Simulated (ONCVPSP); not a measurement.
# An ONCV potential for germanium, from input to tests

Task: generate the file, and judge it by its errors in other configurations, its logarithmic derivatives, its ghosts and its cutoff.

Program: ONCVPSP 4.0.1.1 (patched build). Reference atom: LDA (Perdew-Wang 92), scalar-relativistic, spherical and spin-unpolarised. All values are calculated.

### 1 The atom and the settings

The settings as typed:

| Quantity | Value |
| --- | --- |
| element | germanium (Ge, Z = 32) |
| type | optimised norm-conserving Vanderbilt (ONCV) |
| frozen core | [Ne] |
| valence charge | 22 |
| reference configuration | 3s2 3p6 3d10 4s2 4p2 |
| partial waves | 3s+4s: rc 1.10 bohr, ncon 5, nbas 9, qcut 10.1 1/bohr, 2 projectors; 3p+4p: rc 1.25 bohr, ncon 4, nbas 8, qcut 13.3 1/bohr, 2 projectors; 3d: rc 0.65 bohr, ncon 4, nbas 7, qcut 12.7 1/bohr, 2 projectors, debl 1.7 Ha |
| local potential | polynomial inside 0.60 bohr (lpopt 5, dvloc0 0 Ha) |
| core correction | Teter function fitted to the true core (icmod 2), fcfact 0.6 |

The outer shells as boxes (Hund's rule for the drawing; the calculation is spin-unpolarised):

```
[Ne] core
3s [↑↓]
3p [↑↓][↑↓][↑↓]
3d [↑↓][↑↓][↑↓][↑↓][↑↓]
4s [↑↓]
4p [↑ ][↑ ][  ]
```

An earlier all-electron run gives the scale for the radii.

All-electron outer shells of the reference configuration (LDA (PZ), scalar-relativistic, ld1.x):

| shell | level (eV) | outermost node (bohr) | outermost maximum (bohr) |
| --- | --- | --- | --- |
| 2s | -1369.45 | 0.06 | 0.18 |
| 2p | -1198.06 | – | 0.14 |
| 3s | -167.73 | 0.26 | 0.54 |
| 3p | -115.38 | 0.23 | 0.54 |
| 3d | -29.55 | – | 0.50 |
| 4s | -11.95 | 0.77 | 1.73 |
| 4p | -4.05 | 0.82 | 2.19 |

### 2 The generation run

Contents of Ge.dat:

```
# ATOM AND REFERENCE CONFIGURATION
# atsym  z   nc   nv     iexc    psfile
  Ge 32.00    3    5  -001012      upf
#
#   n    l    f
    1    0    2.00
    2    0    2.00
    2    1    6.00
    3    0    2.00
    3    1    6.00
    3    2   10.00
    4    0    2.00
    4    1    2.00
#
# PSEUDOPOTENTIAL AND OPTIMIZATION
# lmax
    2
#
#   l,   rc,      ep,       ncon, nbas, qcut
    0    1.10    0.00    5    9   10.10
    1    1.25    0.00    4    8   13.30
    2    0.65    0.00    4    7   12.70
#
# LOCAL POTENTIAL
# lloc, lpopt,  rc(5),   dvloc0
    4    5    0.60    0.00
#
# VANDERBILT-KLEINMAN-BYLANDER PROJECTORs
# l, nproj, debl
    0    2    3.50
    1    2    2.40
    2    2    1.70
#
# MODEL CORE CHARGE
# icmod, fcfact, rcfact
    2    0.60    1.05
#
# LOG DERIVATIVE ANALYSIS
# epsh1, epsh2, depsh
   -8.00    5.00    0.04
#
# OUTPUT GRID
# rlmax, drl
    6.00    0.01
#
# TEST CONFIGURATIONS
# ncnf
    4
# nvcnf
#   n    l    f
    5
    3    0    2.00
    3    1    6.00
    3    2   10.00
    4    0    2.00
    4    1    1.00
#
    5
    3    0    2.00
    3    1    6.00
    3    2   10.00
    4    0    2.00
    4    1    0.00
#
    5
    3    0    2.00
    3    1    6.00
    3    2   10.00
    4    0    1.00
    4    1    0.00
#
    5
    3    0    2.00
    3    1    6.00
    3    2   10.00
    4    0    0.00
    4    1    4.00
#
```

The run is started by

```bash
$ oncvpsp.x < Ge.dat > Ge.out
```

The output, Ge.out (without the consistency checks and plot data):

```text
ONCVPSP  (Optimized Norm-Conservinng Vanderbilt PSeudopotential)
scalar-relativistic version 4.0.1.1, modified

#   n    l    f        energy (Ha)
    1    0    2.00    -4.0208007E+02
    2    0    2.00    -5.0326278E+01
    2    1    6.00    -4.4027711E+01
    3    0    2.00    -6.1642947E+00
    3    1    6.00    -4.2403417E+00
    3    2   10.00    -1.0862891E+00
    4    0    2.00    -4.3899520E-01
    4    1    2.00    -1.4871438E-01

Reference configufation results
  iterations    27
  all-electron total energy (Ha)   -2.09589946D+03

Begin loop to  construct optimized pseudo wave functions
and semi-local pseudopoentials for all angular momenta

Calculating optimized projector #   1

 for l=   0

    Fraction of norm inside rc  0.961148
    Optimizing pswf for qcut=  10.09 a_B^-1,  ecut=  50.86 Ha
    Residual kinetic energy error=  2.00D-04 Ha

    Energy error per electron        Cutoff
         Ha          eV             Ha
         0.01000     0.27211       29.86
         0.00100     0.02721       43.03
         0.00010     0.00272       82.60
         0.00001     0.00027      187.04

Calculating optimized projector #   2

 for l=   0

    Fraction of norm inside rc  0.064287
    Optimizing pswf for qcut=  10.09 a_B^-1,  ecut=  50.86 Ha
    Residual kinetic energy error=  1.20D-04 Ha

    Energy error per electron        Cutoff
         Ha          eV             Ha
         0.01000     0.27211       14.36
         0.00100     0.02721       39.67
         0.00010     0.00272       52.42
         0.00001     0.00027      176.00

Calculating optimized projector #   1

 for l=   1

    Fraction of norm inside rc  0.972451
    Optimizing pswf for qcut=  13.31 a_B^-1,  ecut=  88.61 Ha
    Residual kinetic energy error=  1.32D-08 Ha

    Energy error per electron        Cutoff
         Ha          eV             Ha
         0.01000     0.27211       44.77
         0.00100     0.02721       55.60
         0.00010     0.00272       64.77
         0.00001     0.00027       72.51

Calculating optimized projector #   2

 for l=   1

    Fraction of norm inside rc  0.043199
    Optimizing pswf for qcut=  13.31 a_B^-1,  ecut=  88.61 Ha
    Residual kinetic energy error=  2.97D-09 Ha

    Energy error per electron        Cutoff
         Ha          eV             Ha
         0.01000     0.27211       31.25
         0.00100     0.02721       44.52
         0.00010     0.00272       56.08
         0.00001     0.00027       65.96

   Wellstate for l =  2  n =  4
     eigenvalue =   0.6137
     asymptotic potential =   1.1137
     half-point radius =  3.4749

Calculating optimized projector #   1

 for l=   2

    Fraction of norm inside rc  0.497237
    Optimizing pswf for qcut=  12.69 a_B^-1,  ecut=  80.54 Ha
    Residual kinetic energy error=  3.40D-01 Ha

    Energy error per electron        Cutoff
         Ha          eV             Ha
         0.01000     0.27211      370.74
         0.00100     0.02721      432.27
         0.00010     0.00272      589.95

Calculating optimized projector #   2

 for l=   2

    Fraction of norm inside rc  0.037693
    Optimizing pswf for qcut=  12.69 a_B^-1,  ecut=  80.54 Ha
    Residual kinetic energy error=  3.14D-02 Ha

    Energy error per electron        Cutoff
         Ha          eV             Ha
         0.01000     0.27211       98.62
         0.00100     0.02721      472.35
         0.00010     0.00272      569.37
         0.00001     0.00027      745.77

Construct Vanderbilt / Kleinmman-Bylander projectors

B matrix Hermiticity error, ll=   0
   1   2    1.0182E-03

  Orthonormal projector coefficients  2.8035E+01  4.2317E+00

B matrix Hermiticity error, ll=   1
   1   2    4.6645E-04

  Orthonormal projector coefficients  3.5835E+01  5.7937E+00

B matrix Hermiticity error, ll=   2
   1   2    2.3409E-04

  Orthonormal projector coefficients -2.9235E+02 -1.7074E+01

Model core correction analysis
  based on d2Exc/dn_idn_j

d2excae - all-electron derivatives

   -4.420613D-02   -4.182274D-02   -3.443920D-02   -3.128367D-03
   -1.445651D-03
   -4.182282D-02   -4.066841D-02   -3.380097D-02   -3.634294D-03
   -1.676353D-03
   -3.443941D-02   -3.380110D-02   -3.243241D-02   -6.296945D-03
   -3.032316D-03
   -3.128354D-03   -3.634231D-03   -6.296516D-03   -2.897478D-02
   -2.278963D-02
   -1.445663D-03   -1.676354D-03   -3.032206D-03   -2.278919D-02
   -2.449923D-02

d2excps - pseudofunction derivatives with no core correction

   -5.010960D-02   -4.408252D-02   -3.921110D-02   -3.828191D-03
   -1.660084D-03
   -4.408281D-02   -4.284421D-02   -3.853006D-02   -3.798074D-03
   -1.778024D-03
   -3.921134D-02   -3.853015D-02   -3.647472D-02   -6.590876D-03
   -3.227515D-03
   -3.828321D-03   -3.798013D-03   -6.590454D-03   -2.904156D-02
   -2.280335D-02
   -1.660113D-03   -1.778028D-03   -3.227410D-03   -2.280291D-02
   -2.450386D-02

rms 2nd derivative error    2.512448E-03

amplitude prefactor, scale prefactor
   10.9151    1.1929

d2excps - pseudofunction derivatives with core correction

   -4.073267D-02   -3.997002D-02   -3.597435D-02   -3.002696D-03
   -1.449729D-03
   -3.996998D-02   -4.050606D-02   -3.646989D-02   -3.447349D-03
   -1.661337D-03
   -3.597441D-02   -3.646999D-02   -3.454474D-02   -6.320403D-03
   -3.126314D-03
   -3.002672D-03   -3.447280D-03   -6.319975D-03   -2.896859D-02
   -2.278533D-02
   -1.449736D-03   -1.661338D-03   -3.126206D-03   -2.278489D-02
   -2.449800D-02

rms 2nd derivative error    1.303820E-03

Pseudoatom total energy -293.817620

Diagnostic tests using Vanderbilt-Kleinman-Bylander pseudopotentials
  1 or more projectors used as specified by nproj input data

   l    rcore       rmatch      e in        delta e   norm test  slope test

   0   1.1006571   1.1340755  -6.1642947   0.0000138   1.0003045   1.0002768
   0   1.1006571   1.1340755  -0.4389952   0.0000144   1.0000633   1.0000496

   1   1.2554737   1.2935926  -4.2403417   0.0001442   1.0001589   1.0001680
   1   1.2554737   1.2935926  -0.1487144   0.0000150   1.0001058   1.0000421

   2   0.6501742   0.6699149  -1.0862891   0.0000540   1.0002418   1.0002164
   2   0.6501742   0.6699149   0.6137109  -0.0000010   1.0005613   1.0005613

 Testing for bound ghosts
   n   l    E NL Schr. Eq   E Basis Diag.   E Cutoff

   1   0       -6.164281       -6.164280    289.57
   2   0       -0.438981       -0.308168    289.57

   2   1       -4.240197       -4.240193    193.42
   3   1       -0.148699        0.005706    193.42

   3   2       -1.086235       -1.023471    608.99

 Testing for highly-localized positive-energy ghosts
       l    <radius>/rc     E Basis Diag.   E Cutoff

       0        0.949657       18.465252    289.57  WARNING - GHOST(+)

Test configuration 0

   n   l     f        eae           eps        diff
   1   0  2.0000 -402.08006791
   2   0  2.0000  -50.32627815
   2   1  6.0000  -44.02771123
   3   0  2.0000   -6.16429471   -6.16428086    1.38D-05
   3   1  6.0000   -4.24034169   -4.24019748    1.44D-04
   3   2 10.0000   -1.08628908   -1.08623508    5.40D-05
   4   0  2.0000   -0.43899520   -0.43898085    1.44D-05
   4   1  2.0000   -0.14871438   -0.14869934    1.50D-05

    Total energies and differences
      AE_ref= -2.09589946D+03  AE_tst= -2.09589946D+03  dif=  0.00D+00
      PS_ref= -2.93817620D+02  PS_tst= -2.93817620D+02  dif= -1.71D-13
      PSP excitation error=  1.71D-13

Test configuration 1

   n   l     f        eae           eps        diff
   1   0  2.0000 -402.41701054
   2   0  2.0000  -50.66024650
   2   1  6.0000  -44.36208384
   3   0  2.0000   -6.49803710   -6.49786824    1.69D-04
   3   1  6.0000   -4.57407500   -4.57383087    2.44D-04
   3   2 10.0000   -1.41913436   -1.41908776    4.66D-05
   4   0  2.0000   -0.74021131   -0.74018082    3.05D-05
   4   1  1.0000   -0.42146137   -0.42143346    2.79D-05

    Total energies and differences
      AE_ref= -2.09589946D+03  AE_tst= -2.09561905D+03  dif=  2.80D-01
      PS_ref= -2.93817620D+02  PS_tst= -2.93537190D+02  dif=  2.80D-01
      PSP excitation error= -1.72D-05

Test configuration 2

   n   l     f        eae           eps        diff
   1   0  2.0000 -402.82842097
   2   0  2.0000  -51.06508515
   2   1  6.0000  -44.76777488
   3   0  2.0000   -6.90192104   -6.90153185    3.89D-04
   3   1  6.0000   -4.97785661   -4.97742354    4.33D-04
   3   2 10.0000   -1.82088312   -1.82087321    9.91D-06
   4   0  2.0000   -1.08894223   -1.08888557    5.67D-05

    Total energies and differences
      AE_ref= -2.09589946D+03  AE_tst= -2.09504172D+03  dif=  8.58D-01
      PS_ref= -2.93817620D+02  PS_tst= -2.92959822D+02  dif=  8.58D-01
      PSP excitation error= -5.94D-05

Test configuration 3

   n   l     f        eae           eps        diff
   1   0  2.0000 -403.35892087
   2   0  2.0000  -51.58296644
   2   1  6.0000  -45.28677520
   3   0  2.0000   -7.41979906   -7.41981754   -1.85D-05
   3   1  6.0000   -5.49515852   -5.49466123    4.97D-04
   3   2 10.0000   -2.33293259   -2.33325399   -3.21D-04
   4   0  1.0000   -1.50292907   -1.50288247    4.66D-05

    Total energies and differences
      AE_ref= -2.09589946D+03  AE_tst= -2.09374760D+03  dif=  2.15D+00
      PS_ref= -2.93817620D+02  PS_tst= -2.91665608D+02  dif=  2.15D+00
      PSP excitation error= -1.47D-04

Test configuration 4

   n   l     f        eae           eps        diff
   1   0  2.0000 -402.20655364
   2   0  2.0000  -50.44831893
   2   1  6.0000  -44.14956232
   3   0  2.0000   -6.28990397   -6.29082642   -9.22D-04
   3   1  6.0000   -4.36549055   -4.36562802   -1.37D-04
   3   2 10.0000   -1.20805880   -1.20839634   -3.38D-04
   4   1  4.0000   -0.19593250   -0.19591634    1.62D-05

    Total energies and differences
      AE_ref= -2.09589946D+03  AE_tst= -2.09529809D+03  dif=  6.01D-01
      PS_ref= -2.93817620D+02  PS_tst= -2.93216159D+02  dif=  6.01D-01
      PSP excitation error= -8.99D-05
```

Run time: 5.2 s. Hardware: 1 thread of Neoverse-V1, shared host.

Partial waves on a coarse radial grid (AE all-electron, PS pseudo):

```
r (bohr)    3p AE   3p PS   3d AE   3d PS
   0.062  -0.5232  0.0472  0.0568  0.0156
   0.125  -0.6986  0.1835  0.2606  0.1061
   0.188  -0.3540  0.3859  0.5241  0.2853
   0.250   0.1634  0.6184  0.7630  0.5406
   0.312   0.6424  0.8505  0.9459  0.8560
   0.375   1.0030  1.0556  1.0677  1.1428
   0.438   1.2234  1.2078  1.1317  1.2659
   0.500   1.3239  1.2952  1.1503  1.2276
   0.562   1.3385  1.3209  1.1371  1.1519
   0.625   1.2936  1.2917  1.1015  1.1014
   0.688   1.2114  1.2203  1.0518  1.0515
   0.750   1.1110  1.1237  0.9948  0.9946
   0.812   1.0026  1.0140  0.9338  0.9336
   0.875   0.8919  0.8997  0.8706  0.8704
   0.938   0.7855  0.7898  0.8081  0.8079
   1.000   0.6879  0.6897  0.7483  0.7481
   1.062   0.5987  0.5992  0.6911  0.6910
   1.125   0.5172  0.5172  0.6361  0.6359
   1.188   0.4448  0.4447  0.5844  0.5843
   1.250   0.3821  0.3821  0.5369  0.5367
   1.312   0.3273  0.3273  0.4926  0.4925
   1.375   0.2789  0.2789  0.4510  0.4509
   1.438   0.2372  0.2371  0.4126  0.4125
   1.500   0.2018  0.2018  0.3777  0.3777
   1.562   0.1714  0.1714  0.3456  0.3456
   1.625   0.1450  0.1450  0.3156  0.3156
```

Densities times 4π (e/bohr³); a dash where the program caps the true core:

```
r (bohr)  pseudo valence  true core  model core
   0.062           31.65          –        1391
   0.188           74.21       1045       625.5
   0.312           142.3      112.9       112.2
   0.438           146.2      9.049       4.246
   0.562            86.2        0.7     0.01604
   0.688           48.29    0.05135    0.001975
   0.812           25.52   0.003934    0.001144
   0.938           13.11  0.0002907   0.0001055
   1.062           7.068  2.304e-05    4.38e-06
   1.188           4.047  1.771e-06           0
   1.312           2.541   1.82e-07           0
   1.438            1.72          0           0
   1.562           1.253          0           0
```

### 3 The configuration tests of the same run

Excitation and ionisation energies from 3s2 3p6 3d10 4s2 4p2, with the error of the potential.

```csv
valence configuration,charge,ΔE all-electron (eV),error AE − PS (meV)
3s2 3p6 3d10 4s2 4p1,+1,7.630,-0.5
3s2 3p6 3d10 4s2 4p0,+2,23.340,-1.6
3s2 3p6 3d10 4s1 4p0,+3,58.555,-4.0
3s2 3p6 3d10 4s0 4p4,0,16.364,-2.4
```

### 4 Does it scatter like the atom?

Taken from the files of the generation run. The phase is arctan(r·R′/R) of the radial function R, unwrapped, with energies in Ha. A pole is an energy at which the radial function vanishes at the test radius. The pseudo phase is shifted by a multiple of π to meet the all-electron one at the reference energy. Levels narrower than the energy grid can be missing from the poles. The last column is the largest difference on the grid between −0.5 and +0.5 Ha.

| channel | radius (bohr) | reference (Ha) | poles AE | poles PS | window around the reference with phases within 0.05 rad (Ha) | largest difference near zero (rad) |
| --- | --- | --- | --- | --- | --- | --- |
| s | 1.11 | -0.44 | -5.48 | -5.48 | the whole range | 0.000 |
| p | 1.27 | -0.15 | -3.88 | -3.88 | the whole range | 0.000 |
| d | 0.66 | -1.09 | none | none | the whole range | 0.000 |

Phases (rad) along the scan:

```
E (Ha)    p AE    p PS    s AE    s PS
 -7.96   1.270   1.270   0.884   0.884
 -7.24   1.235   1.235   0.256   0.256
 -6.52   1.180   1.180  -1.052  -1.052
 -5.80   1.071   1.071  -1.486  -1.486
 -5.08   0.684   0.685  -1.643  -1.643
 -4.36  -1.185  -1.185  -1.732  -1.732
 -3.64  -1.652  -1.651  -1.801  -1.801
 -2.92  -1.792  -1.792  -1.865  -1.865
 -2.20  -1.890  -1.890  -1.934  -1.934
 -1.48  -1.992  -1.992  -2.017  -2.017
 -0.76  -2.129  -2.129  -2.127  -2.127
 -0.04  -2.345  -2.345  -2.287  -2.287
  0.68  -2.726  -2.726  -2.533  -2.533
  1.40  -3.314  -3.313  -2.911  -2.912
  2.12  -3.847  -3.846  -3.384  -3.386
  2.84  -4.160  -4.160  -3.792  -3.794
  3.56  -4.337  -4.336  -4.063  -4.066
  4.28  -4.446  -4.445  -4.235  -4.238
  5.00  -4.519  -4.519  -4.349  -4.352
```

### 5 Plane-wave cutoff and ghosts

From the same output: the cutoffs (Ha) at which the residual kinetic energy of the hardest occupied pseudo-wave falls to 1 and 0.1 mHa per electron are 432 Ha and 590 Ha.

The program's own ghost test: no bound ghost flagged; GHOST(+) flagged for s at 502.5 eV.

Cutoff (Ha) at which the first wave of each channel reaches a given error (Ha per electron):

```
  error      s     p      d
1.0e-02   29.9  44.8  370.7
3.2e-03   37.3  50.4  404.5
1.0e-03   43.0  55.6  432.3
3.2e-04   48.3  60.4  520.7
1.0e-04   82.6  64.8  590.0
3.2e-05  167.5  68.8  742.6
```

### 6 Summary of results

| quantity | value |
| --- | --- |
| cutoffs for 1 and 0.1 mHa per electron, occupied waves | 432 Ha and 590 Ha |
| bound ghosts | none found |
| GHOST(+) flags | s at 502 eV |
| largest test error (AE − PS) | -4.0 meV, for 3s2 3p6 3d10 4s1 4p0 |
| largest phase difference near zero energy, channels read | 0.000 rad |
| rms error of d²Exc/dn², without and with the model core | 2.51 and 1.30 mHa |

The worst unpolarised test, 3s2 3p6 3d10 4s1 4p0, is off by 4.0 meV on 58.6 eV; by total energies transferability rates as very good. The potential is very hard: the looser tolerance needs 432 Ha. At the looser tolerance the 3d wave is the slowest; 3p needs 56 Ha. The program's ghost test flags no bound state. Near zero energy the phases of the channels with partial waves agree within 0.001 rad. The program also flags highly localised states, GHOST(+) (s).
